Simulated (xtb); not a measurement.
# GeSiH6S (SMILES [SiH3][GeH2][SH]) at GFN2-xTB

Aim: the energy difference between two shapes of GeSiH6S at GFN2-xTB, from 2 runs. 

Program for the calculation: xtb 6.7.1.

6 further runs of the same task are left out: 1 that didn't finish, 5 set aside as unsound or not needed.

## 1. Starting point

The species is GeSiH6S (9 atoms), meant as a singlet with charge 0. As SMILES, `[SiH3][GeH2][SH]`. The shape was relaxed beforehand at GFN2-xTB. This is one conformer, not always the lowest.

Bond lengths: Si1–Ge2 2.352 Å, Ge2–S3 2.230 Å, Si1–H4 1.462 Å, Si1–H5 1.462 Å, Si1–H6 1.462 Å, Ge2–H7 1.527 Å, Ge2–H8 1.527 Å, S3–H9 1.325 Å. Some angles: Si1–Ge2–S3 111.1°, Si1–Ge2–H7 116.9°, Si1–Ge2–H8 117.1°, S3–Ge2–H7 104.7°, S3–Ge2–H8 104.9°, Ge2–Si1–H4 109.5°, Ge2–Si1–H5 108.6°, Ge2–Si1–H6 109.5°, Ge2–S3–H9 94.8°, H7–Ge2–H8 100.7°.

## 2. Energy and forces at GFN2-xTB

.CHRG

```
0
```

.UHF

```
0
```

geom.xyz

```xyz
9

Si    -0.96706000     1.05765000    -0.78367000
Ge     0.62072000    -0.48856000     0.00308000
S      0.23327000    -1.02359000     2.13335000
H     -2.30583000     0.48228000    -0.67070000
H     -0.67606000     1.35258000    -2.18586000
H     -0.88559000     2.28583000     0.00494000
H      2.08338000    -0.05217000    -0.02724000
H      0.70904000    -1.82654000    -0.72749000
H      1.27663000    -1.83379000     2.23639000
```

The run is started by

```
$ xtb geom.xyz --json --gfn 2 --grad > out.txt 2> xtb.err
```

The program printed:

```text
* xtb version 6.7.1
[...]
          :  # basis functions                  36          :
[...]
          :  # electrons                        20          :
[...]
          :  Hamiltonian                  GFN2-xTB          :
[...]
          :  net charge                          0          :
          :  unpaired electrons                  0          :
[...]
   *** convergence criteria satisfied after 13 iterations ***
[...]
         ::                     SUMMARY                     ::
         :::::::::::::::::::::::::::::::::::::::::::::::::::::
         :: total energy              -9.989531758411 Eh    ::
         :: gradient norm              0.000468850981 Eh/a0 ::
         :: HOMO-LUMO gap              4.286544397720 eV    ::
         ::.................................................::
         :: SCC energy               -10.046537750099 Eh    ::
         :: -> isotropic ES            0.015245874707 Eh    ::
         :: -> anisotropic ES          0.001442864583 Eh    ::
         :: -> anisotropic XC          0.004413309314 Eh    ::
         :: -> dispersion             -0.005819495668 Eh    ::
         :: repulsion energy           0.057005991688 Eh    ::
         :: add. restraining           0.000000000000 Eh    ::
         :: total charge              -0.000000000000 e     ::
         :::::::::::::::::::::::::::::::::::::::::::::::::::::
[...]
        10        2.0000           -0.3760589             -10.2331 (HOMO)
        11                         -0.2185313              -5.9465 (LUMO)
[...]
     #   Z          covCN         q      C6AA      α(0)
     1  14 Si       3.688     0.438    98.773    19.038
     2  32 Ge       3.681     0.114   169.652    23.391
     3  16 S        1.810    -0.354   156.519    21.057
     4   1 H        0.919    -0.077     4.824     3.435
     5   1 H        0.919    -0.092     5.305     3.602
     6   1 H        0.919    -0.077     4.820     3.434
     7   1 H        0.931    -0.061     4.361     3.265
     8   1 H        0.931    -0.060     4.340     3.258
     9   1 H        0.923     0.169     1.273     1.764
[...]
     #   Z sym  total        # sym  WBO       # sym  WBO       # sym  WBO
 ---------------------------------------------------------------------------
     1  14 Si   3.566 --     5 H    0.887     4 H    0.885     6 H    0.885
                             2 Ge   0.725
     2  32 Ge   3.609 --     3 S    1.025     7 H    0.845     8 H    0.845
                             1 Si   0.725
     3  16 S    2.100 --     2 Ge   1.025     9 H    0.936
     4   1 H    0.994 --     1 Si   0.885
     5   1 H    0.991 --     1 Si   0.887
     6   1 H    0.994 --     1 Si   0.885
     7   1 H    0.996 --     2 Ge   0.845
     8   1 H    0.996 --     2 Ge   0.845
     9   1 H    0.971 --     3 S    0.936
 ---------------------------------------------------------------------------
[...]
molecular dipole:
                 x           y           z       tot (Debye)
 q only:       -0.153       0.444      -0.797
   full:        0.038       0.333      -0.887       2.410
molecular quadrupole (traceless):
[...]
          | TOTAL ENERGY               -9.989531758411 Eh   |
          | GRADIENT NORM               0.000468850981 Eh/α |
          | HOMO-LUMO GAP               4.286544397720 eV   |
           -------------------------------------------------
[...]
```

Standard error:

```text
normal termination of xtb
```

It took 0.029 s on 1 thread of Intel Xeon 6975P-C (Granite Rapids), shared host.

## 3. The distorted shape: energy and one-electron properties at GFN2-xTB

.CHRG is that of step 2.

.UHF is that of step 2.

mol.xyz

```xyz
9
GeH6SSi
Si    -0.97033400     1.00437700    -0.69663300
Ge     0.60158100    -0.59562900    -0.04932800
S      0.27321900    -0.96782700     2.11739400
H     -2.36727800     0.45352400    -0.68712300
H     -0.76445800     1.42496300    -2.12010300
H     -0.88598500     2.26337500    -0.05820100
H      2.14844000    -0.08073200     0.04020400
H      0.75905600    -1.78694700    -0.71560400
H      1.32642800    -1.77232100     2.19913000
```

The run is started by

```
$ xtb mol.xyz --lmo --cma > mol.out 2> xtb.err
```

The program printed:

```text
* xtb version 6.7.1
[...]
          :  # basis functions                  36          :
[...]
          :  # electrons                        20          :
[...]
          :  Hamiltonian                  GFN2-xTB          :
[...]
          :  net charge                          0          :
          :  unpaired electrons                  0          :
[...]
   *** convergence criteria satisfied after 13 iterations ***
[...]
         ::                     SUMMARY                     ::
         :::::::::::::::::::::::::::::::::::::::::::::::::::::
         :: total energy              -9.974337626656 Eh    ::
         :: gradient norm              0.109268278658 Eh/a0 ::
         :: HOMO-LUMO gap              4.102527922532 eV    ::
         ::.................................................::
         :: SCC energy               -10.041667472244 Eh    ::
         :: -> isotropic ES            0.015828544246 Eh    ::
         :: -> anisotropic ES          0.001819712815 Eh    ::
         :: -> anisotropic XC          0.004701781092 Eh    ::
         :: -> dispersion             -0.005841119511 Eh    ::
         :: repulsion energy           0.067329845588 Eh    ::
         :: add. restraining           0.000000000000 Eh    ::
         :: total charge              -0.000000000000 e     ::
         :::::::::::::::::::::::::::::::::::::::::::::::::::::
[...]
        10        2.0000           -0.3780829             -10.2882 (HOMO)
        11                         -0.2273178              -6.1856 (LUMO)
[...]
     #   Z          covCN         q      C6AA      α(0)
     1  14 Si       3.677     0.442    98.759    19.041
     2  32 Ge       3.651     0.108   169.929    23.417
     3  16 S        1.811    -0.356   156.627    21.065
     4   1 H        0.905    -0.082     4.977     3.490
     5   1 H        0.907    -0.114     6.093     3.861
     6   1 H        0.928    -0.064     4.454     3.300
     7   1 H        0.875    -0.096     5.449     3.655
     8   1 H        0.951    -0.003     3.106     2.755
     9   1 H        0.923     0.166     1.291     1.777
[...]
     #   Z sym  total        # sym  WBO       # sym  WBO       # sym  WBO
 ---------------------------------------------------------------------------
     1  14 Si   3.562 --     5 H    0.890     6 H    0.886     4 H    0.877
                             2 Ge   0.742
     2  32 Ge   3.670 --     3 S    1.041     7 H    0.851     8 H    0.850
                             1 Si   0.742
     3  16 S    2.101 --     2 Ge   1.041     9 H    0.937
     4   1 H    0.993 --     1 Si   0.877
     5   1 H    0.987 --     1 Si   0.890
     6   1 H    0.996 --     1 Si   0.886
     7   1 H    0.991 --     2 Ge   0.851
     8   1 H    1.000 --     2 Ge   0.850
     9   1 H    0.972 --     3 S    0.937
 ---------------------------------------------------------------------------
[...]
molecular dipole:
                 x           y           z       tot (Debye)
 q only:        0.750       0.234       0.195
   full:        0.513       0.516       0.308       2.007
molecular quadrupole (traceless):
[...]
          | TOTAL ENERGY               -9.974337626656 Eh   |
          | GRADIENT NORM               0.109268278658 Eh/α |
          | HOMO-LUMO GAP               4.102527922532 eV   |
           -------------------------------------------------
[...]
```

Standard error:

```text
normal termination of xtb
```

It took 0.029 s on 1 thread of Intel Xeon 6975P-C (Granite Rapids), shared host.

Atomic charges (e):

| atom | Mulliken |
| --- | --- |
| Si1 | +0.442 |
| Ge2 | +0.108 |
| S3 | -0.356 |
| H4 | -0.082 |
| H5 | -0.114 |
| H6 | -0.064 |
| H7 | -0.096 |
| H8 | -0.003 |
| H9 | +0.166 |

## 4. Results

Level: GFN2-xTB.

| quantity | value |
| --- | --- |
| first shape: total energy | -9.98953 Eh |
| first shape: dipole moment | 2.41 D |
| first shape: HOMO energy | -10.23 eV |
| first shape: LUMO energy | -5.95 eV |
| first shape: HOMO–LUMO gap | 4.29 eV |
| first shape: dispersion energy | -15.28 kJ/mol |
| first shape: largest force on an atom | 0.014 eV/Å |
| first shape: mean polarisability (D4 model) | 82.2 bohr³ |
| distorted shape: total energy | -9.97434 Eh |
| distorted shape: dipole moment | 2.01 D |
| distorted shape: HOMO energy | -10.29 eV |
| distorted shape: LUMO energy | -6.19 eV |
| distorted shape: HOMO–LUMO gap | 4.10 eV |
| distorted shape: dispersion energy | -15.34 kJ/mol |
| distorted shape: mean polarisability (D4 model) | 82.4 bohr³ |
| energy change with the atoms displaced | 0.413 eV |

In words: With the atoms displaced the energy rises by 0.41 eV (9.5 kcal/mol). Mulliken charges (first shape) run from -0.35 on S3 to +0.44 on Si1.
